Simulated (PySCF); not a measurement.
# C₄H₇Ga: NMR shifts and electronic excitations at several levels of theory, part 2 of 2

PySCF 2.14.0. Atoms count from 0. Earlier steps stand in the parts before.

### 9 Shielding tensors: PBE0/pcSseg-0

Job settings and geometry (Å):

```
{"job": {"kind": "nmr", "xc": "PBE0", "basis": "pcSseg-0", "pop": true}, "charge": 0, "multiplicity": 1}
C     -1.566615     0.719057    -0.563400
C     -0.831683    -0.482800    -0.015956
C     -0.228934    -0.497092     1.335550
C      0.647979    -0.424810     0.360664
Ga     2.489810    -0.223777    -0.188065
H     -1.160772     1.653397    -0.145044
H     -1.477875     0.772587    -1.661076
H     -2.641838     0.678579    -0.321488
H     -1.203273    -1.438724    -0.421720
H     -0.415864    -0.490091     2.408664
H      2.807486     0.245220    -1.649673
H      3.621198    -0.538312     0.852277
```

Method: GIAO PBE0/pcSseg-0 NMR shielding, non-relativistic, gas phase.

Standard output:

```text
coarse grid: 45440 points
cycle   1  E = -2078.3231751702  dE = -4.412e-01  |g| = 2.957e-01  |ddm| = 3.603e+00
cycle   2  E = -2078.3222837332  dE =  8.914e-04  |g| = 2.997e-01  |ddm| = 7.515e-01
cycle   3  E = -2078.3445535110  dE = -2.227e-02  |g| = 7.997e-02  |ddm| = 4.183e-01
cycle   4  E = -2078.3459344722  dE = -1.381e-03  |g| = 3.351e-02  |ddm| = 1.194e-01
cycle   5  E = -2078.3462308737  dE = -2.964e-04  |g| = 5.113e-03  |ddm| = 4.162e-02
cycle   6  E = -2078.3462364333  dE = -5.560e-06  |g| = 1.597e-03  |ddm| = 7.719e-03
final grid: 95728 points
cycle   7  E = -2078.3462178779  dE =  4.237e-07  |g| = 2.077e-03  |ddm| = 5.313e-03
cycle   8  E = -2078.3462170935  dE =  7.844e-07  |g| = 2.721e-03  |ddm| = 6.691e-03
cycle   9  E = -2078.3462189737  dE = -1.880e-06  |g| = 7.268e-05  |ddm| = 3.832e-03
cycle  10  E = -2078.3462189750  dE = -1.332e-09  |g| = 1.747e-05  |ddm| = 8.640e-05
cycle  11  E = -2078.3462189751  dE = -6.457e-11  |g| = 4.341e-06  |ddm| = 2.194e-05
converged SCF energy = -2078.3462189751

GIAO shielding tensors (ppm)
atom      isotropic    diamagn.    paramagn.     s11        s22        s33       span
  0 C      165.740     247.064     -81.324    140.958    161.031    195.230     54.271
  1 C      180.036     250.789     -70.754    125.639    158.925    255.544    129.905
  2 C       30.788     267.027    -236.239   -132.627     44.338    180.651    313.278
  3 C       46.766     263.438    -216.672   -105.673     44.099    201.873    307.546
  4 Ga    1381.899    2626.131   -1244.232   1135.490   1350.210   1659.996    524.506
  5 H       32.628      29.556       3.072     29.655     30.447     37.783      8.128
  6 H       30.839      29.450       1.389     26.866     29.020     36.630      9.764
  7 H       31.036      29.568       1.468     26.847     28.893     37.369     10.522
  8 H       30.973      31.274      -0.301     24.605     28.534     39.778     15.173
  9 H       24.690      31.058      -6.369     20.699     26.279     27.091      6.392
 10 H       25.869      27.708      -1.839     20.612     21.938     35.057     14.445
 11 H       25.868      27.373      -1.505     20.768     22.226     34.610     13.841
```

Run time: 6.4 s. Hardware: 1 thread of Arm Neoverse V1, shared host; peak memory 0.53 GiB.

This run: δ C2 162.7, C3 146.8, C0 27.8, C1 13.5, H9 8.14, H10 6.96 ppm (means over like atoms).

### 10 NMR shieldings: PBE0/pcSseg-2

Same as in step 9 but for these lines:

```diff
@@ -1,2 +1,2 @@
-{"job": {"kind": "nmr", "xc": "PBE0", "basis": "pcSseg-0", "pop": true}, "charge": 0, "multiplicity": 1}
+{"job": {"kind": "nmr", "xc": "PBE0", "basis": "pcSseg-2", "pop": true}, "charge": 0, "multiplicity": 1}
 C     -1.566615     0.719057    -0.563400
```

Method: GIAO PBE0/pcSseg-2 NMR shielding, non-relativistic, gas phase.

Standard output:

```text
coarse grid: 45440 points
cycle   1  E = -2080.9307126581  dE = -3.846e-02  |g| = 1.156e+00  |ddm| = 2.427e+00
cycle   2  E = -2080.8255805806  dE =  1.051e-01  |g| = 1.565e+00  |ddm| = 9.740e-01
cycle   3  E = -2081.0310704038  dE = -2.055e-01  |g| = 1.026e-01  |ddm| = 5.842e-01
cycle   4  E = -2081.0318187333  dE = -7.483e-04  |g| = 4.354e-02  |ddm| = 7.154e-02
cycle   5  E = -2081.0322364193  dE = -4.177e-04  |g| = 1.244e-02  |ddm| = 3.422e-02
cycle   6  E = -2081.0322693586  dE = -3.294e-05  |g| = 4.601e-03  |ddm| = 1.162e-02
cycle   7  E = -2081.0322745439  dE = -5.185e-06  |g| = 6.797e-04  |ddm| = 3.776e-03
final grid: 95728 points
cycle   8  E = -2081.0323116409  dE =  5.942e-08  |g| = 8.843e-04  |ddm| = 3.027e-03
cycle   9  E = -2081.0323112942  dE =  3.467e-07  |g| = 1.470e-03  |ddm| = 1.827e-03
cycle  10  E = -2081.0323118273  dE = -5.331e-07  |g| = 2.023e-04  |ddm| = 1.160e-03
cycle  11  E = -2081.0323118376  dE = -1.028e-08  |g| = 3.234e-05  |ddm| = 1.718e-04
cycle  12  E = -2081.0323118378  dE = -2.283e-10  |g| = 5.518e-06  |ddm| = 2.560e-05
converged SCF energy = -2081.0323118378

GIAO shielding tensors (ppm)
atom      isotropic    diamagn.    paramagn.     s11        s22        s33       span
  0 C      157.136     240.799     -83.664    130.028    153.371    188.009     57.981
  1 C      166.731     244.543     -77.812    116.790    140.038    243.365    126.574
  2 C       24.811     259.759    -234.949   -138.770     43.417    169.784    308.554
  3 C       37.142     252.327    -215.185   -113.242     32.937    191.731    304.973
  4 Ga    1227.393    2639.092   -1411.699   1017.507   1236.297   1428.376    410.869
  5 H       31.307      29.951       1.355     28.495     29.153     36.272      7.778
  6 H       29.465      29.528      -0.064     25.627     27.952     34.815      9.187
  7 H       29.607      28.370       1.236     25.659     27.599     35.561      9.903
  8 H       29.481      29.906      -0.425     23.228     27.216     37.999     14.770
  9 H       22.464      31.037      -8.572     17.414     24.721     25.259      7.845
 10 H       25.191      28.495      -3.305     20.276     20.809     34.487     14.211
 11 H       25.111      27.823      -2.712     20.379     21.004     33.950     13.571
```

Wall time 54 s (1 thread of Arm Neoverse V1, shared host); peak memory 1.2 GiB.

Key values: δ C2 159.3, C3 147.0, C0 27.0, C1 17.4, H9 8.78, H10 6.09 ppm (means over like atoms).

### 11 Excited states and response: HF/def2-SVPD

Same as in step 10 but for these lines:

```diff
@@ -1,2 +1,2 @@
-{"job": {"kind": "nmr", "xc": "PBE0", "basis": "pcSseg-2", "pop": true}, "charge": 0, "multiplicity": 1}
+{"job": {"kind": "uv", "xc": "HF", "basis": "def2-SVPD", "ip": true}, "charge": 0, "multiplicity": 1}
 C     -1.566615     0.719057    -0.563400
```

With the program's defaults for keys left out, this is: TDDFT HF/def2-SVPD, vertical, gas phase, core orbitals frozen in the response.

Standard output:

```text
final grid: 95728 points
cycle   1  E = -2078.2742364308  dE =  3.751e-01  |g| = 3.876e-01  |ddm| = 4.591e+00
cycle   2  E = -2078.3285241535  dE = -5.429e-02  |g| = 1.543e-01  |ddm| = 8.361e-01
cycle   3  E = -2078.3336209346  dE = -5.097e-03  |g| = 7.463e-02  |ddm| = 4.375e-01
cycle   4  E = -2078.3346858786  dE = -1.065e-03  |g| = 5.948e-03  |ddm| = 1.483e-01
cycle   5  E = -2078.3347042889  dE = -1.841e-05  |g| = 2.530e-03  |ddm| = 2.740e-02
cycle   6  E = -2078.3347068824  dE = -2.594e-06  |g| = 6.895e-04  |ddm| = 9.336e-03
cycle   7  E = -2078.3347072203  dE = -3.379e-07  |g| = 2.724e-04  |ddm| = 3.704e-03
cycle   8  E = -2078.3347072691  dE = -4.878e-08  |g| = 1.087e-04  |ddm| = 1.166e-03
cycle   9  E = -2078.3347072819  dE = -1.279e-08  |g| = 4.858e-05  |ddm| = 6.129e-04
cycle  10  E = -2078.3347072840  dE = -2.085e-09  |g| = 1.976e-05  |ddm| = 2.119e-04
cycle  11  E = -2078.3347072844  dE = -4.475e-10  |g| = 6.210e-06  |ddm| = 1.116e-04
converged SCF energy = -2078.3347072844

Static polarisability (au): isotropic 72.696, principal 55.608 72.241 90.239

Singlet excitations
state   eV       nm        f      main configurations
  1   5.2156    237.7   0.00176   H-1->L 0.73, H-1->L+6 0.08
  2   5.3755    230.6   0.17853   H->L 0.79
  3   6.1301    202.3   0.00422   H-2->L 0.86
  4   6.8517    181.0   0.00148   H-3->L 0.51
  5   7.4319    166.8   0.02952   H->L+1 0.46, H->L+2 0.21
  6   7.5612    164.0   0.03412   H-1->L+6 0.14, H->L+1 0.13, H->L+6 0.12
  7   7.5812    163.5   0.04845   H->L+6 0.26, H-1->L+6 0.10, H->L 0.09
  8   8.2022    151.2   0.00974   H-1->L+1 0.66, H-1->L+2 0.19
  9   8.2993    149.4   0.00054   H->L+5 0.33, H->L+3 0.28, H->L+4 0.15
 10   8.5100    145.7   0.02283   H->L+3 0.28, H->L+5 0.24, H->L+7 0.10

Triplet excitations (Tamm-Dancoff, eV): 3.0089 4.7470 5.4294 6.2796
Vertical ionisation energy (delta-SCF) = 8.1220 eV
```

Run time: 29 s. Hardware: 1 thread of Arm Neoverse V1, shared host; peak memory 0.74 GiB.

The orbitals next to the gap, with their largest atomic shares:

```
orbital      eV                         atoms
 HOMO−3  -12.65    C3 28 %, C2 16 %, Ga4 12 %
 HOMO−2  -11.50  Ga4 35 %, H10 29 %, H11 16 %
 HOMO−1  -10.23     C1 28 %, C3 22 %, C2 16 %
   HOMO   -9.59     C3 33 %, C2 30 %, C1 15 %
   LUMO    0.96    Ga4 59 %, C3 13 %, H10 8 %
 LUMO+1    1.73             Ga4 84 %, H11 4 %
 LUMO+2    2.87     Ga4 50 %, C2 12 %, C3 7 %
```

With each of the 10 states as a Gaussian band of 0.4 eV half-width at 1/e, the curve within the window shown has maxima at 231 nm (ε 7,300), 165 nm (ε 4,500), 148 nm (ε 1,200) L/(mol cm). Beyond the last state computed it falls off for lack of states. The curve at chosen wavelengths:

```
 nm  ε (L/mol/cm)
141           570
146          1176
151          1229
156          1936
161          3789
166          4369
171          2847
177           936
182           285
187           118
192           117
197           185
202           350
207           800
212          1823
217          3508
222          5456
227          6908
232          7268
238          6230
243          4687
248          3116
253          1859
258          1009
263           504
268           234
```

Further results of this job:

| property | computed |
| --- | --- |
| dipole moment (D) | 0.54 |
| polarisability (Å³) | 10.77 |
| HOMO–LUMO gap (eV) | 10.55 |
| −ε(HOMO) (eV) | 9.59 |

### 12 Excited states and response: LDA/def2-SVPD

Same as in step 11 but for these lines:

```diff
@@ -1,2 +1,2 @@
-{"job": {"kind": "uv", "xc": "HF", "basis": "def2-SVPD", "ip": true}, "charge": 0, "multiplicity": 1}
+{"job": {"kind": "uv", "xc": "LDA", "basis": "def2-SVPD", "ip": true}, "charge": 0, "multiplicity": 1}
 C     -1.566615     0.719057    -0.563400
```

Method: TDDFT LDA/def2-SVPD, vertical, gas phase, core orbitals frozen in the response.

Standard output:

```text
coarse grid: 45440 points
cycle   1  E = -2076.4117636648  dE = -8.661e-02  |g| = 9.087e-01  |ddm| = 5.204e+00
cycle   2  E = -2075.9125826479  dE =  4.992e-01  |g| = 1.694e+00  |ddm| = 4.098e+00
cycle   3  E = -2076.5137979787  dE = -6.012e-01  |g| = 3.004e-01  |ddm| = 3.383e+00
cycle   4  E = -2076.5389284510  dE = -2.513e-02  |g| = 1.583e-01  |ddm| = 6.724e-01
cycle   5  E = -2076.5434332249  dE = -4.505e-03  |g| = 8.652e-02  |ddm| = 2.939e-01
cycle   6  E = -2076.5452552914  dE = -1.822e-03  |g| = 2.098e-02  |ddm| = 1.412e-01
cycle   7  E = -2076.5454051468  dE = -1.499e-04  |g| = 2.043e-03  |ddm| = 4.949e-02
cycle   8  E = -2076.5454059975  dE = -8.507e-07  |g| = 1.083e-03  |ddm| = 5.872e-03
final grid: 95728 points
cycle   9  E = -2076.5454442850  dE =  4.887e-07  |g| = 1.848e-03  |ddm| = 1.021e-02
cycle  10  E = -2076.5454425439  dE =  1.741e-06  |g| = 3.254e-03  |ddm| = 7.417e-03
cycle  11  E = -2076.5454450512  dE = -2.507e-06  |g| = 4.089e-04  |ddm| = 4.977e-03
cycle  12  E = -2076.5454450941  dE = -4.289e-08  |g| = 8.275e-05  |ddm| = 5.572e-04
cycle  13  E = -2076.5454450961  dE = -1.968e-09  |g| = 9.231e-06  |ddm| = 1.249e-04
cycle  14  E = -2076.5454450961  dE = -2.365e-11  |g| = 1.280e-06  |ddm| = 2.202e-05
converged SCF energy = -2076.5454450961

Static polarisability (au): isotropic 83.133, principal 60.045 80.515 108.838

Singlet excitations
state   eV       nm        f      main configurations
  1   3.4381    360.6   0.00077   H->L 0.61, H-1->L 0.39
  2   3.9052    317.5   0.10359   H-1->L 0.58, H->L 0.36
  3   4.2434    292.2   0.00283   H-2->L 0.98
  4   5.0715    244.5   0.00309   H-3->L 0.99
  5   5.7666    215.0   0.00393   H->L+1 0.51, H-1->L+1 0.47
  6   5.9292    209.1   0.00497   H-4->L 0.91
  7   6.2573    198.1   0.00608   H-1->L+1 0.31, H->L+1 0.23, H->L+2 0.14
  8   6.3265    196.0   0.00903   H->L+2 0.60, H-1->L+2 0.11, H-1->L+1 0.10
  9   6.3862    194.1   0.06623   H-1->L+2 0.72, H->L+2 0.15
 10   6.4975    190.8   0.01020   H-2->L+1 0.86

Triplet excitations (Tamm-Dancoff, eV): 3.0594 3.2506 3.9608 4.8597
Vertical ionisation energy (delta-SCF) = 9.3632 eV
Vertical electron affinity (delta-SCF) = 0.6227 eV
```

It took 95 s on 1 thread of Arm Neoverse V1, shared host; peak memory 0.64 GiB.

In short: HOMO -6.37 eV, LUMO -3.06 eV; lowest singlet 3.44 eV.

### 13 Comparing the runs: NMR shifts

Shifts (ppm) of some atoms, chosen among heavy atoms and hydrogens apart, means over like atoms, with basis size and wall time:

```csv
run,C2,C3,C0,C1,H9,H10,Ga4,functions,time
PBE0/6-31G*,142.9,131.0,24.8,15.4,8.25,6.76,431,102,10 s
PBE0/def2-SVP,146.9,135.0,24.0,14.6,8.55,6.27,434,123,12 s
PBE0/def2-TZVP,154.5,141.5,25.9,16.9,8.75,6.28,478,214,29 s
PBE0/cc-pVDZ,148.1,136.6,25.6,17.7,8.64,6.33,429,118,12 s
PBE0/cc-pVTZ,153.4,140.1,25.8,17.0,8.75,6.14,454,261,40 s
PBE0/aug-cc-pVDZ,145.9,136.3,25.1,17.4,8.77,6.41,441,191,25 s
PBE0/pcSseg-0,162.7,146.8,27.8,13.5,8.14,6.96,532,75,6.4 s
PBE0/pcSseg-2,159.3,147.0,27.0,17.4,8.78,6.09,490,305,54 s
```

### 14 Comparing the runs: electronic excitations

Excitations and ground-state properties, with basis size and wall time:

| run | lowest singlet (eV) | brightest (eV) | f | gap (eV) | α (Å³) | μ (D) | functions | time |
| --- | --- | --- | --- | --- | --- | --- | --- | --- |
| HF/def2-SVPD | 5.22 | 5.38 | 0.179 | 10.55 | 10.77 | 0.54 | 174 | 29 s |
| LDA/def2-SVPD | 3.44 | 3.91 | 0.104 | 3.31 | 12.32 | 0.69 | 174 | 95 s |

### 15 Results

This closing draws on all 2 parts.

| quantity | value |
| --- | --- |
| point group | C1 |
| rotational constants (main isotopes) | 8.70, 1.48, 1.32 GHz |
| 13C shifts against TMS (PBE0/6-31G*) | 142.9, 131.0, 24.8, 15.4 ppm |
| 1H shifts against TMS (PBE0/6-31G*, means over atoms taken as alike) | 8.25, 6.76, 1.76, 1.04 ppm |
| 71Ga shifts against GaH4- (PBE0/6-31G*) | 431 ppm |
| lowest singlet (HF/def2-SVPD) | 5.22 eV (238 nm), f = 0.002 |
| brightest single state of those computed | state 2, 5.38 eV, f = 0.179 |
| lowest triplet | 3.01 eV |
| vertical ionisation energy (ΔSCF) | 8.12 eV |
| range of the shift of Ga4 | 429 to 532 ppm |
| range of the lowest singlet | 3.44 to 5.22 eV |

In words: Single values in the summary come from the first sound run of each kind (PBE0/6-31G*; HF/def2-SVPD), which need not be the best level. The start of the PBE0/def2-SVP relaxation was shaken at random by about 0.01 Å, so part of the energy gained, and of the first lengths quoted, undoes that. Over 19 steps the energy fell by 0.149 eV; of the close pairs, C1–C3 changed most, 1.569 to 1.528 Å. No frequency check was run at this level, so the end point may be a saddle. The first singlet state (HOMO−1→LUMO 0.73, HOMO−1→LUMO+6 0.08) lies at 5.22 eV and is weak; of the 10 states computed, the strongest absorption comes from state 2 at 5.38 eV. The lowest triplet lies 2.21 eV below the lowest singlet (triplets in Tamm-Dancoff, singlets in full TDDFT). At HF/def2-SVPD, the highest states lie near or above the ionisation energy, where they hang on the basis. ΔSCF puts the ionisation energy at 8.12 eV, 1.47 eV below −ε(HOMO). Across the 8 runs the shift of Ga4 moves most, between 429 (PBE0/cc-pVDZ) and 532 ppm (PBE0/pcSseg-0). The lowest singlet runs from 3.44 eV (LDA/def2-SVPD) to 5.22 eV (HF/def2-SVPD), while the orbital gap spans 3.31 to 10.55 eV: the excitation energy moves far less from run to run than the orbital gap does. The lowest state need not be the same one in every run. Spin-orbit coupling is left out, which matters for shieldings and couplings at and beside the heavy atoms.
